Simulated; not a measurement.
# CH₃BOS: two torsions

How does the energy of CH3BOS, SMILES O=CBS change over two coordinates at once? A grid of runs gives the map.

Program: an electronic-structure code. Level of theory: RKS PBE0-D4/def2-SVP. These are calculated values, not measurements.

### 1 The starting structure

7 atoms, charge 0, spin multiplicity 1.

Atoms are counted from 1 here; the program's logs count them from 0.

Bond lengths: O1–C2 1.225 Å, C2–B3 1.600 Å, C2–H5 1.139 Å, B3–S4 1.782 Å, B3–H6 1.210 Å, S4–H7 1.363 Å. Angles: O1–C2–B3 121.6°, O1–C2–H5 119.6°, B3–C2–H5 118.8°, C2–B3–S4 116.2°, C2–B3–H6 121.7°, S4–B3–H6 122.1°, B3–S4–H7 98.4°.

Coordinates:

```xyz
7

O    -1.4105    1.7709    0.1069
C    -0.8333    0.8375   -0.4367
B     0.1166   -0.1537    0.3853
S     1.1809   -1.2072   -0.5811
H    -0.9488    0.6815   -1.5592
H     0.1264   -0.1673    1.5956
H     1.8299   -1.8298    0.4436
```

This geometry comes from a loose relaxation at PBE in a small basis, which is not shown.

### 2 Geometry optimisation

File input.yaml:

```yaml
crystal:
  periodic: [false, false, false]
  atoms:
    - { symbol: O, position_ang: [-1.410491, 1.770888, 0.10688] }
    - { symbol: C, position_ang: [-0.833269, 0.837511, -0.436701] }
    - { symbol: B, position_ang: [0.116623, -0.153682, 0.385291] }
    - { symbol: S, position_ang: [1.180874, -1.207178, -0.581133] }
    - { symbol: H, position_ang: [-0.948755, 0.681468, -1.559167] }
    - { symbol: H, position_ang: [0.126374, -0.167264, 1.595551] }
    - { symbol: H, position_ang: [1.829944, -1.829844, 0.443579] }
basis:
  gaussian: { orbitals: def2-SVP }
hamiltonian:
  xc: pbe0
  dispersion: d4
output:
  forces: true
relax:
  f_tol: 0.003
  max_steps: 120
```

On the command line:

```
$ dft run input.yaml --threads 1 --pin off --max-ram 2560MiB --backend cpu --events-out ev --progress --plain --runs-dir out
```

The program printed:

```text
Warning: RAYON_NUM_THREADS=1 ignored (pool sized by the plan → 1); use --threads N
The last accepted step is kept in <dir> (removed where the run ends without a failure and the disk answers)
Engine: dft, aarch64-unknown-linux-gnu
Functional definition: PBE0
  parameter a = 0.25
  parameter kappa = 0.804
  parameter beta = 0.06672455060314922
  exchange = (1 - a)*pbe_x(kappa = kappa, mu = beta*pi^2/3) + a*exact_x
  correlation = pbe_c(beta = beta)
807 factors; integrals over basis functions are off by at most 3.9e-4 eV
mean field evaluation 1: about -14626.4314 eV, gradient 3.7e1 eV
mean field evaluation 2: about -14620.2326 eV, gradient 6.7e1 eV
mean field evaluation 4: about -14629.7447 eV, gradient 4.4e0 eV
mean field evaluation 8: about -14629.8305 eV, gradient 5.0e-2 eV
mean field evaluation 16: about -14629.8305 eV, gradient 2.8e-5 eV
mean field -14629.83048388 eV, -537.6363538272 hartree, gradient 2.8e-5 eV, S^2 0.000000; 0 other end points of the search recorded, 0 dependent functions left out
the calculation of the forces begins
reference -14629.83050372 eV, -537.6363545564 hartree; 19, 19 occupied and 56, 56 virtual orbitals, 807 factors
relax step   1: F+E_penalty+E_count = -14629.93316467 eV  Δ(F+E_penalty+E_count) = +0.000e0 eV  max|allowed force component| = 9.396e-1 eV/Å  Δτ_max = 0.0000 Å  (27 SCF iters, accepted)
these checks for a lower state are left out or cut short: starts, cluster_reference, orbital_swaps, neighbouring_geometries, increment
807 factors; integrals over basis functions are off by at most 3.8e-4 eV
mean field -14629.84519911 eV, -537.6368946021 hartree, gradient 1.8e-5 eV, S^2 0.000000; 0 other end points of the search recorded, 0 dependent functions left out
the calculation of the forces begins
reference -14629.84521891 eV, -537.6368953298 hartree; 19, 19 occupied and 56, 56 virtual orbitals, 807 factors
relax step   2: F+E_penalty+E_count = -14629.94807153 eV  Δ(F+E_penalty+E_count) = -1.491e-2 eV  max|allowed force component| = 1.678e-1 eV/Å  Δτ_max = 0.0165 Å  (33 SCF iters, accepted)
these checks for a lower state are left out or cut short: starts, cluster_reference, orbital_swaps, neighbouring_geometries, increment
807 factors; integrals over basis functions are off by at most 3.7e-4 eV
mean field -14629.84313591 eV, -537.6368187810 hartree, gradient 2.3e-5 eV, S^2 0.000000; 0 other end points of the search recorded, 0 dependent functions left out
the calculation of the forces begins
reference -14629.84315571 eV, -537.6368195086 hartree; 19, 19 occupied and 56, 56 virtual orbitals, 807 factors
relax step   3: F+E_penalty+E_count = -14629.94606982 eV  Δ(F+E_penalty+E_count) = +2.002e-3 eV  max|allowed force component| = 2.514e-1 eV/Å  Δτ_max = 0.0206 Å  (33 SCF iters, rejected (line search))
these checks for a lower state are left out or cut short: starts, cluster_reference, orbital_swaps, neighbouring_geometries, increment
807 factors; integrals over basis functions are off by at most 3.8e-4 eV
mean field evaluation 32: about -14629.8077 eV, gradient 8.1e-1 eV
mean field -14629.84606924 eV, -537.6369265787 hartree, gradient 1.8e-5 eV, S^2 0.000000; 0 other end points of the search recorded, 0 dependent functions left out
the calculation of the forces begins
reference -14629.84608904 eV, -537.6369273066 hartree; 19, 19 occupied and 56, 56 virtual orbitals, 807 factors
relax step   4: F+E_penalty+E_count = -14629.94895028 eV  Δ(F+E_penalty+E_count) = -8.787e-4 eV  max|allowed force component| = 1.001e-1 eV/Å  Δτ_max = 0.0103 Å  (34 SCF iters, accepted)
these checks for a lower state are left out or cut short: starts, cluster_reference, orbital_swaps, neighbouring_geometries, increment
807 factors; integrals over basis functions are off by at most 3.8e-4 eV
mean field -14629.84613773 eV, -537.6369290957 hartree, gradient 1.8e-5 eV, S^2 0.000000; 0 other end points of the search recorded, 0 dependent functions left out
the calculation of the forces begins
reference -14629.84615753 eV, -537.6369298234 hartree; 19, 19 occupied and 56, 56 virtual orbitals, 807 factors
relax step   5: F+E_penalty+E_count = -14629.94901649 eV  Δ(F+E_penalty+E_count) = -6.621e-5 eV  max|allowed force component| = 4.615e-2 eV/Å  Δτ_max = 0.0126 Å  (33 SCF iters, accepted)
these checks for a lower state are left out or cut short: starts, cluster_reference, orbital_swaps, neighbouring_geometries, increment
807 factors; integrals over basis functions are off by at most 3.8e-4 eV
mean field -14629.84649500 eV, -537.6369422252 hartree, gradient 1.8e-5 eV, S^2 0.000000; 0 other end points of the search recorded, 0 dependent functions left out
the calculation of the forces begins
reference -14629.84651481 eV, -537.6369429531 hartree; 19, 19 occupied and 56, 56 virtual orbitals, 807 factors
relax step   6: F+E_penalty+E_count = -14629.94938238 eV  Δ(F+E_penalty+E_count) = -3.659e-4 eV  max|allowed force component| = 1.327e-2 eV/Å  Δτ_max = 0.0325 Å  (32 SCF iters, accepted)
these checks for a lower state are left out or cut short: starts, cluster_reference, orbital_swaps, neighbouring_geometries, increment
807 factors; integrals over basis functions are off by at most 3.8e-4 eV
mean field -14629.84657915 eV, -537.6369453176 hartree, gradient 1.7e-5 eV, S^2 0.000000; 0 other end points of the search recorded, 0 dependent functions left out
the calculation of the forces begins
reference -14629.84659899 eV, -537.6369460465 hartree; 19, 19 occupied and 56, 56 virtual orbitals, 807 factors
relax step   7: F+E_penalty+E_count = -14629.94945529 eV  Δ(F+E_penalty+E_count) = -7.291e-5 eV  max|allowed force component| = 6.797e-3 eV/Å  Δτ_max = 0.0162 Å  (34 SCF iters, accepted)
these checks for a lower state are left out or cut short: starts, cluster_reference, orbital_swaps, neighbouring_geometries, increment
807 factors; integrals over basis functions are off by at most 3.8e-4 eV
mean field evaluation 64: about -14629.8463 eV, gradient 4.0e-4 eV
mean field -14629.84632904 eV, -537.6369361261 hartree, gradient 1.8e-5 eV, S^2 0.000000; 0 other end points of the search recorded, 0 dependent functions left out
the calculation of the forces begins
reference -14629.84634901 eV, -537.6369368601 hartree; 19, 19 occupied and 56, 56 virtual orbitals, 807 factors
relax step   8: F+E_penalty+E_count = -14629.94916720 eV  Δ(F+E_penalty+E_count) = +2.881e-4 eV  max|allowed force component| = 1.750e-1 eV/Å  Δτ_max = 0.0631 Å  (32 SCF iters, rejected (line search))
these checks for a lower state are left out or cut short: starts, cluster_reference, orbital_swaps, neighbouring_geometries, increment
807 factors; integrals over basis functions are off by at most 3.8e-4 eV
mean field -14629.84660363 eV, -537.6369462172 hartree, gradient 1.8e-5 eV, S^2 0.000000; 0 other end points of the search recorded, 0 dependent functions left out
the calculation of the forces begins
reference -14629.84662349 eV, -537.6369469469 hartree; 19, 19 occupied and 56, 56 virtual orbitals, 807 factors
relax step   9: F+E_penalty+E_count = -14629.94947979 eV  Δ(F+E_penalty+E_count) = -2.450e-5 eV  max|allowed force component| = 3.096e-2 eV/Å  Δτ_max = 0.0138 Å  (33 SCF iters, accepted)
these checks for a lower state are left out or cut short: starts, cluster_reference, orbital_swaps, neighbouring_geometries, increment
807 factors; integrals over basis functions are off by at most 3.8e-4 eV
mean field -14629.84670221 eV, -537.6369498399 hartree, gradient 1.8e-5 eV, S^2 0.000000; 0 other end points of the search recorded, 0 dependent functions left out
the calculation of the forces begins
reference -14629.84672214 eV, -537.6369505723 hartree; 19, 19 occupied and 56, 56 virtual orbitals, 807 factors
relax step  10: F+E_penalty+E_count = -14629.94956016 eV  Δ(F+E_penalty+E_count) = -8.038e-5 eV  max|allowed force component| = 3.290e-2 eV/Å  Δτ_max = 0.0288 Å  (33 SCF iters, accepted)
these checks for a lower state are left out or cut short: starts, cluster_reference, orbital_swaps, neighbouring_geometries, increment
807 factors; integrals over basis functions are off by at most 3.8e-4 eV
mean field -14629.84655777 eV, -537.6369445319 hartree, gradient 1.8e-5 eV, S^2 0.000000; 0 other end points of the search recorded, 0 dependent functions left out
the calculation of the forces begins
reference -14629.84657777 eV, -537.6369452670 hartree; 19, 19 occupied and 56, 56 virtual orbitals, 807 factors
relax step  11: F+E_penalty+E_count = -14629.94938244 eV  Δ(F+E_penalty+E_count) = +1.777e-4 eV  max|allowed force component| = 8.845e-2 eV/Å  Δτ_max = 0.0351 Å  (33 SCF iters, rejected (line search))
these checks for a lower state are left out or cut short: starts, cluster_reference, orbital_swaps, neighbouring_geometries, increment
807 factors; integrals over basis functions are off by at most 3.8e-4 eV
mean field -14629.84669995 eV, -537.6369497570 hartree, gradient 1.7e-5 eV, S^2 0.000000; 0 other end points of the search recorded, 0 dependent functions left out
the calculation of the forces begins
reference -14629.84671992 eV, -537.6369504907 hartree; 19, 19 occupied and 56, 56 virtual orbitals, 807 factors
relax step  12: F+E_penalty+E_count = -14629.94954467 eV  Δ(F+E_penalty+E_count) = +1.549e-5 eV  max|allowed force component| = 4.130e-2 eV/Å  Δτ_max = 0.0167 Å  (34 SCF iters, rejected (line search))
these checks for a lower state are left out or cut short: starts, cluster_reference, orbital_swaps, neighbouring_geometries, increment
807 factors; integrals over basis functions are off by at most 3.8e-4 eV
mean field evaluation 96: about -14629.8454 eV, gradient 5.7e-1 eV
mean field -14629.84675255 eV, -537.6369516900 hartree, gradient 1.6e-5 eV, S^2 0.000000; 0 other end points of the search recorded, 0 dependent functions left out
the calculation of the forces begins
reference -14629.84677250 eV, -537.6369524232 hartree; 19, 19 occupied and 56, 56 virtual orbitals, 807 factors
relax step  13: F+E_penalty+E_count = -14629.94960260 eV  Δ(F+E_penalty+E_count) = -4.243e-5 eV  max|allowed force component| = 1.672e-2 eV/Å  Δτ_max = 0.0081 Å  (26 SCF iters, accepted)
these checks for a lower state are left out or cut short: starts, cluster_reference, orbital_swaps, neighbouring_geometries, increment
807 factors; integrals over basis functions are off by at most 3.8e-4 eV
mean field -14629.84677594 eV, -537.6369525496 hartree, gradient 1.8e-5 eV, S^2 0.000000; 0 other end points of the search recorded, 0 dependent functions left out
the calculation of the forces begins
reference -14629.84679592 eV, -537.6369532836 hartree; 19, 19 occupied and 56, 56 virtual orbitals, 807 factors
relax step  14: F+E_penalty+E_count = -14629.94962090 eV  Δ(F+E_penalty+E_count) = -1.830e-5 eV  max|allowed force component| = 2.829e-2 eV/Å  Δτ_max = 0.0108 Å  (33 SCF iters, accepted)
these checks for a lower state are left out or cut short: starts, cluster_reference, orbital_swaps, neighbouring_geometries, increment
807 factors; integrals over basis functions are off by at most 3.8e-4 eV
mean field -14629.84678781 eV, -537.6369529858 hartree, gradient 2.0e-5 eV, S^2 0.000000; 0 other end points of the search recorded, 0 dependent functions left out
the calculation of the forces begins
reference -14629.84680779 eV, -537.6369537201 hartree; 19, 19 occupied and 56, 56 virtual orbitals, 807 factors
relax step  15: F+E_penalty+E_count = -14629.94963163 eV  Δ(F+E_penalty+E_count) = -1.074e-5 eV  max|allowed force component| = 2.980e-2 eV/Å  Δτ_max = 0.0056 Å  (25 SCF iters, accepted)
these checks for a lower state are left out or cut short: starts, cluster_reference, orbital_swaps, neighbouring_geometries, increment
807 factors; integrals over basis functions are off by at most 3.8e-4 eV
mean field -14629.84681122 eV, -537.6369538460 hartree, gradient 1.8e-5 eV, S^2 0.000000; 0 other end points of the search recorded, 0 dependent functions left out
the calculation of the forces begins
reference -14629.84683122 eV, -537.6369545810 hartree; 19, 19 occupied and 56, 56 virtual orbitals, 807 factors
relax step  16: F+E_penalty+E_count = -14629.94965490 eV  Δ(F+E_penalty+E_count) = -2.326e-5 eV  max|allowed force component| = 2.699e-2 eV/Å  Δτ_max = 0.0131 Å  (32 SCF iters, accepted)
these checks for a lower state are left out or cut short: starts, cluster_reference, orbital_swaps, neighbouring_geometries, increment
807 factors; integrals over basis functions are off by at most 3.8e-4 eV
mean field -14629.84682209 eV, -537.6369542453 hartree, gradient 1.6e-5 eV, S^2 0.000000; 0 other end points of the search recorded, 0 dependent functions left out
the calculation of the forces begins
reference -14629.84684209 eV, -537.6369549805 hartree; 19, 19 occupied and 56, 56 virtual orbitals, 807 factors
relax step  17: F+E_penalty+E_count = -14629.94966614 eV  Δ(F+E_penalty+E_count) = -1.124e-5 eV  max|allowed force component| = 2.275e-2 eV/Å  Δτ_max = 0.0083 Å  (25 SCF iters, accepted)
these checks for a lower state are left out or cut short: starts, cluster_reference, orbital_swaps, neighbouring_geometries, increment
807 factors; integrals over basis functions are off by at most 3.8e-4 eV
mean field evaluation 128: about -14629.8455 eV, gradient 5.6e-1 eV
mean field -14629.84682851 eV, -537.6369544815 hartree, gradient 2.1e-5 eV, S^2 0.000000; 0 other end points of the search recorded, 0 dependent functions left out
the calculation of the forces begins
reference -14629.84684852 eV, -537.6369552169 hartree; 19, 19 occupied and 56, 56 virtual orbitals, 807 factors
relax step  18: F+E_penalty+E_count = -14629.94967270 eV  Δ(F+E_penalty+E_count) = -6.566e-6 eV  max|allowed force component| = 2.144e-2 eV/Å  Δτ_max = 0.0087 Å  (27 SCF iters, accepted)
these checks for a lower state are left out or cut short: starts, cluster_reference, orbital_swaps, neighbouring_geometries, increment
807 factors; integrals over basis functions are off by at most 3.8e-4 eV
mean field -14629.84683186 eV, -537.6369546047 hartree, gradient 1.7e-5 eV, S^2 0.000000; 0 other end points of the search recorded, 0 dependent functions left out
the calculation of the forces begins
reference -14629.84685188 eV, -537.6369553403 hartree; 19, 19 occupied and 56, 56 virtual orbitals, 807 factors
relax step  19: F+E_penalty+E_count = -14629.94967364 eV  Δ(F+E_penalty+E_count) = -9.374e-7 eV  max|allowed force component| = 1.981e-2 eV/Å  Δτ_max = 0.0103 Å  (33 SCF iters, accepted)
these checks for a lower state are left out or cut short: starts, cluster_reference, orbital_swaps, neighbouring_geometries, increment
807 factors; integrals over basis functions are off by at most 3.8e-4 eV
mean field -14629.84683890 eV, -537.6369548631 hartree, gradient 1.2e-5 eV, S^2 0.000000; 0 other end points of the search recorded, 0 dependent functions left out
the calculation of the forces begins
reference -14629.84685891 eV, -537.6369555987 hartree; 19, 19 occupied and 56, 56 virtual orbitals, 807 factors
relax step  20: F+E_penalty+E_count = -14629.94968125 eV  Δ(F+E_penalty+E_count) = -7.605e-6 eV  max|allowed force component| = 9.314e-3 eV/Å  Δτ_max = 0.0026 Å  (24 SCF iters, accepted)
these checks for a lower state are left out or cut short: starts, cluster_reference, orbital_swaps, neighbouring_geometries, increment
807 factors; integrals over basis functions are off by at most 3.8e-4 eV
mean field -14629.84684130 eV, -537.6369549514 hartree, gradient 5.1e-5 eV, S^2 0.000000; 0 other end points of the search recorded, 0 dependent functions left out
the calculation of the forces begins
reference -14629.84686132 eV, -537.6369556870 hartree; 19, 19 occupied and 56, 56 virtual orbitals, 807 factors
relax step  21: F+E_penalty+E_count = -14629.94968360 eV  Δ(F+E_penalty+E_count) = -2.355e-6 eV  max|allowed force component| = 5.765e-3 eV/Å  Δτ_max = 0.0009 Å  (22 SCF iters, accepted)
these checks for a lower state are left out or cut short: starts, cluster_reference, orbital_swaps, neighbouring_geometries, increment
807 factors; integrals over basis functions are off by at most 3.8e-4 eV
mean field -14629.84684258 eV, -537.6369549983 hartree, gradient 5.2e-5 eV, S^2 0.000000; 0 other end points of the search recorded, 0 dependent functions left out
the calculation of the forces begins
reference -14629.84686259 eV, -537.6369557340 hartree; 19, 19 occupied and 56, 56 virtual orbitals, 807 factors
relax step  22: F+E_penalty+E_count = -14629.94968466 eV  Δ(F+E_penalty+E_count) = -1.057e-6 eV  max|allowed force component| = 3.334e-3 eV/Å  Δτ_max = 0.0011 Å  (21 SCF iters, accepted)
these checks for a lower state are left out or cut short: starts, cluster_reference, orbital_swaps, neighbouring_geometries, increment
807 factors; integrals over basis functions are off by at most 3.8e-4 eV
mean field -14629.84684358 eV, -537.6369550351 hartree, gradient 1.6e-5 eV, S^2 0.000000; 0 other end points of the search recorded, 0 dependent functions left out
the calculation of the forces begins
reference -14629.84686360 eV, -537.6369557708 hartree; 19, 19 occupied and 56, 56 virtual orbitals, 807 factors
relax step  23: F+E_penalty+E_count = -14629.94968560 eV  Δ(F+E_penalty+E_count) = -9.383e-7 eV  max|allowed force component| = 1.754e-3 eV/Å  Δτ_max = 0.0019 Å  (25 SCF iters, accepted)
807 factors; integrals over basis functions are off by at most 3.8e-4 eV
mean field evaluation 160: about -14629.8095 eV, gradient 1.7e-1 eV
mean field -14629.84684358 eV, -537.6369550351 hartree, gradient 1.6e-5 eV, S^2 0.000000; 1 other end points of the search recorded, 0 dependent functions left out
the calculation of the forces begins
reference -14629.84686360 eV, -537.6369557708 hartree; 19, 19 occupied and 56, 56 virtual orbitals, 807 factors
Total energy: -14629.94970561 eV, -537.6407351452 hartree
Atom 0 at    -1.532884     1.651942     0.117852 Å, force    -0.000945     0.001112     0.001754 eV/Å
Atom 1 at    -0.825212     0.841164    -0.436005 Å, force     0.000137    -0.000083     0.000521 eV/Å
Atom 2 at     0.149871    -0.125992     0.382252 Å, force     0.000746    -0.000806     0.000134 eV/Å
Atom 3 at     1.127536    -1.253492    -0.572637 Å, force    -0.000267     0.000233     0.000366 eV/Å
Atom 4 at    -0.850462     0.762297    -1.559465 Å, force     0.000907    -0.001059    -0.001703 eV/Å
Atom 5 at     0.209441    -0.082458     1.582257 Å, force    -0.000332     0.000324    -0.000871 eV/Å
Atom 6 at     1.783010    -1.861563     0.440046 Å, force    -0.000247     0.000280    -0.000203 eV/Å
Dipole moment:     0.425960    -0.459218    -0.030573 e Å
```

Run time: 59 s. Hardware: 1 thread of Arm Neoverse V2, shared host; peak memory 0.16 GiB.

Relaxation path: (the energy doesn't fall at every step)

```tsv
step	energy from step 1 (eV)	largest force component (eV/Å)
1	0.0000	0.9396
2	-0.0149	0.1678
3	-0.0129	0.2514
4	-0.0158	0.1001
5	-0.0159	0.0461
6	-0.0162	0.0133
7	-0.0163	0.0068
8	-0.0160	0.1750
9	-0.0163	0.0310
10	-0.0164	0.0329
11	-0.0162	0.0885
12	-0.0164	0.0413
13	-0.0164	0.0167
14	-0.0165	0.0283
15	-0.0165	0.0298
16	-0.0165	0.0270
17	-0.0165	0.0227
18	-0.0165	0.0214
19	-0.0165	0.0198
20	-0.0165	0.0093
21	-0.0165	0.0058
22	-0.0165	0.0033
23	-0.0165	0.0018
```

Distances of close pairs at the start and the end, largest changes first:

```tsv
bond	before (Å)	after (Å)	change (Å)
O1–C2	1.225	1.210	-0.014
C2–H5	1.139	1.127	-0.013
S4–H7	1.363	1.351	-0.013
B3–S4	1.782	1.772	-0.011
B3–H6	1.210	1.202	-0.008
C2–B3	1.600	1.599	-0.001
```

### 3 Plan of the scan

First coordinate, dihedral C2–B3–S4–H7: 12 values from −180 to 150 °, periodic. Second coordinate, dihedral O1–C2–B3–S4: 12 values from −180 to 150 °, periodic.

Energies count from the relaxed molecule at the same level.

Below, 3 of the grid's runs; all are launched alike.

[end of part 1 of 2]
